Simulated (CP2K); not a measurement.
# CH5NOSi (SMILES [H]/N=C(/O)[SiH3]) at AM1

Aim: the vertical electron affinity of CH5NOSi at AM1, from 2 runs. 

Program for the calculation: CP2K 2026.2.

3 further runs of the same task are left out: 3 set aside as unsound or not needed.

### 1 The system as given

CH5NOSi has 9 atoms, charge 0, and is taken as a singlet. As SMILES, `[H]/N=C(/O)[SiH3]`. Geometry: relaxed at GFN2-xTB. This is one conformer, not always the lowest.

Bond lengths: N1–C2 1.264 Å, C2–O3 1.341 Å, C2–Si4 1.912 Å, N1–H5 1.013 Å, O3–H6 0.972 Å, Si4–H7 1.465 Å, Si4–H8 1.460 Å, Si4–H9 1.460 Å. Some angles: N1–C2–O3 117.9°, N1–C2–Si4 131.9°, O3–C2–Si4 110.2°, C2–N1–H5 115.1°, C2–O3–H6 108.9°, C2–Si4–H7 107.6°, C2–Si4–H8 107.3°, C2–Si4–H9 107.3°, H7–Si4–H8 111.2°, H7–Si4–H9 111.4°.

### 2 The energy at AM1

run.inp

```
&GLOBAL
  PROJECT run
  RUN_TYPE ENERGY
  PRINT_LEVEL MEDIUM
&END GLOBAL
&FORCE_EVAL
  METHOD QS
  &DFT
    &QS
      METHOD AM1
      EPS_DEFAULT 1.0E-10
      &SE
        &COULOMB
          CUTOFF [angstrom] 50
          RC_RANGE [angstrom] 0
        &END COULOMB
        &EXCHANGE
          CUTOFF [angstrom] 50
          RC_RANGE [angstrom] 0
        &END EXCHANGE
      &END SE
    &END QS
    &POISSON
      PERIODIC NONE
      POISSON_SOLVER ANALYTIC
    &END POISSON
    &SCF
      SCF_GUESS ATOMIC
      EPS_SCF 1.0E-06
      MAX_SCF 80
      ADDED_MOS 2
      &DIAGONALIZATION
        ALGORITHM STANDARD
      &END DIAGONALIZATION
      &MIXING
        METHOD DIRECT_P_MIXING
        ALPHA 0.4
      &END MIXING
    &END SCF
    &PRINT
      &MOMENTS
        PERIODIC F
        REFERENCE COM
        MAX_MOMENT 1
      &END MOMENTS
      &MO ON
        ENERGIES T
        OCCUPATION_NUMBERS T
        NDIGITS 6
        &EACH
          QS_SCF 0
        &END EACH
        ADD_LAST NUMERIC
      &END MO
      &HIRSHFELD OFF
      &END HIRSHFELD
    &END PRINT
  &END DFT
  &SUBSYS
    &CELL
      ABC 13.5 13.6 13.3
      PERIODIC NONE
    &END CELL
    &COORD
      N      7.224870     8.412765     5.765325
      C      7.080600     7.656535     6.768015
      O      7.887390     7.850245     7.821205
      Si     5.879840     6.209055     7.111975
      H      6.592600     8.229465     4.995175
      H      8.488520     8.587975     7.625495
      H      5.011480     6.065415     5.940805
      H      6.690400     5.012025     7.319215
      H      5.112020     6.554445     8.304825
    &END COORD
  &END SUBSYS
&END FORCE_EVAL
```

On the command line:

```console
OMP_NUM_THREADS=1 cp2k.psmp -i run.inp -o run.out
```

Output:

```text
CP2K| version string:                                       CP2K version 2026.2
[...]
 GLOBAL| Method name                                                        CP2K
[...]
 GLOBAL| Run type                                                         ENERGY
[...]
                             - Atoms:                                          9
[...]
                             - Spherical basis functions:                     21
[...]
 Number of electrons:                                                         24
[...]
     1 P_Mix/Diag. 0.40E+00    0.0     0.69859182       -23.7555313969 -2.38E+01
[...]
    18 DIIS/Diag.  0.67E-07    0.0     0.00000020       -29.6791503514 -3.52E-12
  *** SCF run converged in    18 steps ***
  Core-core repulsion energy [eV]:                           1469.51811097643235
  Core Hamiltonian energy [eV]:                             -1285.48774143187393
  Two-electron integral energy [eV]:                        -1983.28224458791397
  Electronic energy [eV]:                                   -2277.12886372583080
  Total energy [eV]:                                         -807.61075274939856
  Atomic reference energy [eV]:                               806.19730784338947
  Heat of formation [kcal/mol]:                               -32.59481644525977
[...]
 SE_DIPOLE| Moment [Debye]          1.33848247       1.26905949       0.17774310
 SE_DIPOLE| Derivative [a.u.]       0.00000000       0.00000000       0.00000000
 ENERGY| Total FORCE_EVAL ( QS ) energy [hartree]            -29.679150351436952
[...]
```

It took 0.2 s on 1 thread of Arm Neoverse V2, shared host.

### 3 The doublet anion

mol.inp

```
&force_eval
 method QS
 &dft
  charge -1
  multiplicity 2
  uks T
  # Quickstep
  &qs
   method AM1
   eps_default 1.0E-10
   &se
    &coulomb
     cutoff [angstrom] 50
     rc_range [angstrom] 0
    &end
    &exchange
     cutoff [angstrom] 50
     rc_range [angstrom] 0
    &end
   &end
  &end
  # isolated system
  &poisson
   periodic NONE
   poisson_solver ANALYTIC
  &end
  # SCF settings
  &scf
   scf_guess ATOMIC
   eps_scf 1.0E-06
   max_scf 150
   added_mos 4
   &diagonalization
    algorithm STANDARD
   &end
   &mixing
    method DIRECT_P_MIXING
    alpha 0.4
   &end
  &end
  &print
   &moments
    periodic F
    reference COM
    max_moment 1
   &end
   &mo ON
    energies T
    occupation_numbers T
    ndigits 6
    &each
     qs_scf 0
    &end
    add_last NUMERIC
   &end
   &hirshfeld OFF
   &end
  &end
 &end
 # atoms, cell and kinds
 &subsys
  # vacuum box
  &cell
   abc [angstrom] 13.5 13.6 13.3
   periodic NONE
  &end
  &coord
   N      7.224870     8.412765     5.765325
   C      7.080600     7.656535     6.768015
   O      7.887390     7.850245     7.821205
   Si     5.879840     6.209055     7.111975
   H      6.592600     8.229465     4.995175
   H      8.488520     8.587975     7.625495
   H      5.011480     6.065415     5.940805
   H      6.690400     5.012025     7.319215
   H      5.112020     6.554445     8.304825
  &end
 &end
&end

&global
 project mol
 run_type ENERGY
 print_level MEDIUM
&end
```

On the command line:

```console
OMP_NUM_THREADS=1 cp2k.psmp mol.inp > mol.out
```

Output:

```text
CP2K| version string:                                       CP2K version 2026.2
[...]
 GLOBAL| Method name                                                        CP2K
[...]
 GLOBAL| Run type                                                         ENERGY
[...]
                             - Atoms:                                          9
[...]
                             - Spherical basis functions:                     21
[...]
 Number of electrons:                                                         13
[...]
     1 P_Mix/Diag. 0.40E+00    0.0     0.37421788       -23.9858588566 -2.40E+01
[...]
    34 DIIS/Diag.  0.25E-06    0.0     0.00000088       -29.6741468226 -1.30E-11
  *** SCF run converged in    34 steps ***
  Core-core repulsion energy [eV]:                           1469.51811097643235
  Core Hamiltonian energy [eV]:                             -1311.84281279804190
  Two-electron integral energy [eV]:                        -1930.29979596943895
  Electronic energy [eV]:                                   -2276.99271078276161
  Total energy [eV]:                                         -807.47459980632914
  Atomic reference energy [eV]:                               806.19730784338947
  Heat of formation [kcal/mol]:                               -29.45505474039035
[...]
 SE_DIPOLE| Moment [Debye]         -0.41716379      -0.30743103      -0.20591209
 SE_DIPOLE| Derivative [a.u.]       0.00000000       0.00000000       0.00000000
 ENERGY| Total FORCE_EVAL ( QS ) energy [hartree]            -29.674146822627570
[...]
```

Run time: 0.26 s. Hardware: 1 thread of Arm Neoverse V2, shared host.

### 4 Results

At AM1:

```
                                         quantity           value
                    singlet CH5NOSi: total energy    -29.67915 Eh
                   singlet CH5NOSi: dipole moment          1.85 D
                     singlet CH5NOSi: HOMO energy       -10.47 eV
                     singlet CH5NOSi: LUMO energy         0.59 eV
                   singlet CH5NOSi: HOMO–LUMO gap        11.07 eV
               singlet CH5NOSi: heat of formation  -32.6 kcal/mol
                      doublet anion: total energy    -29.67415 Eh
doublet anion: HOMO energy (highest over α and β)        -0.34 eV
 doublet anion: LUMO energy (lowest over α and β)         7.07 eV
                 doublet anion: heat of formation  -29.5 kcal/mol
vertical electron affinity (to the doublet anion)       -0.136 eV
```

The anion lies 0.14 eV (13.1 kJ/mol) above the neutral: the electron isn't bound at this level.
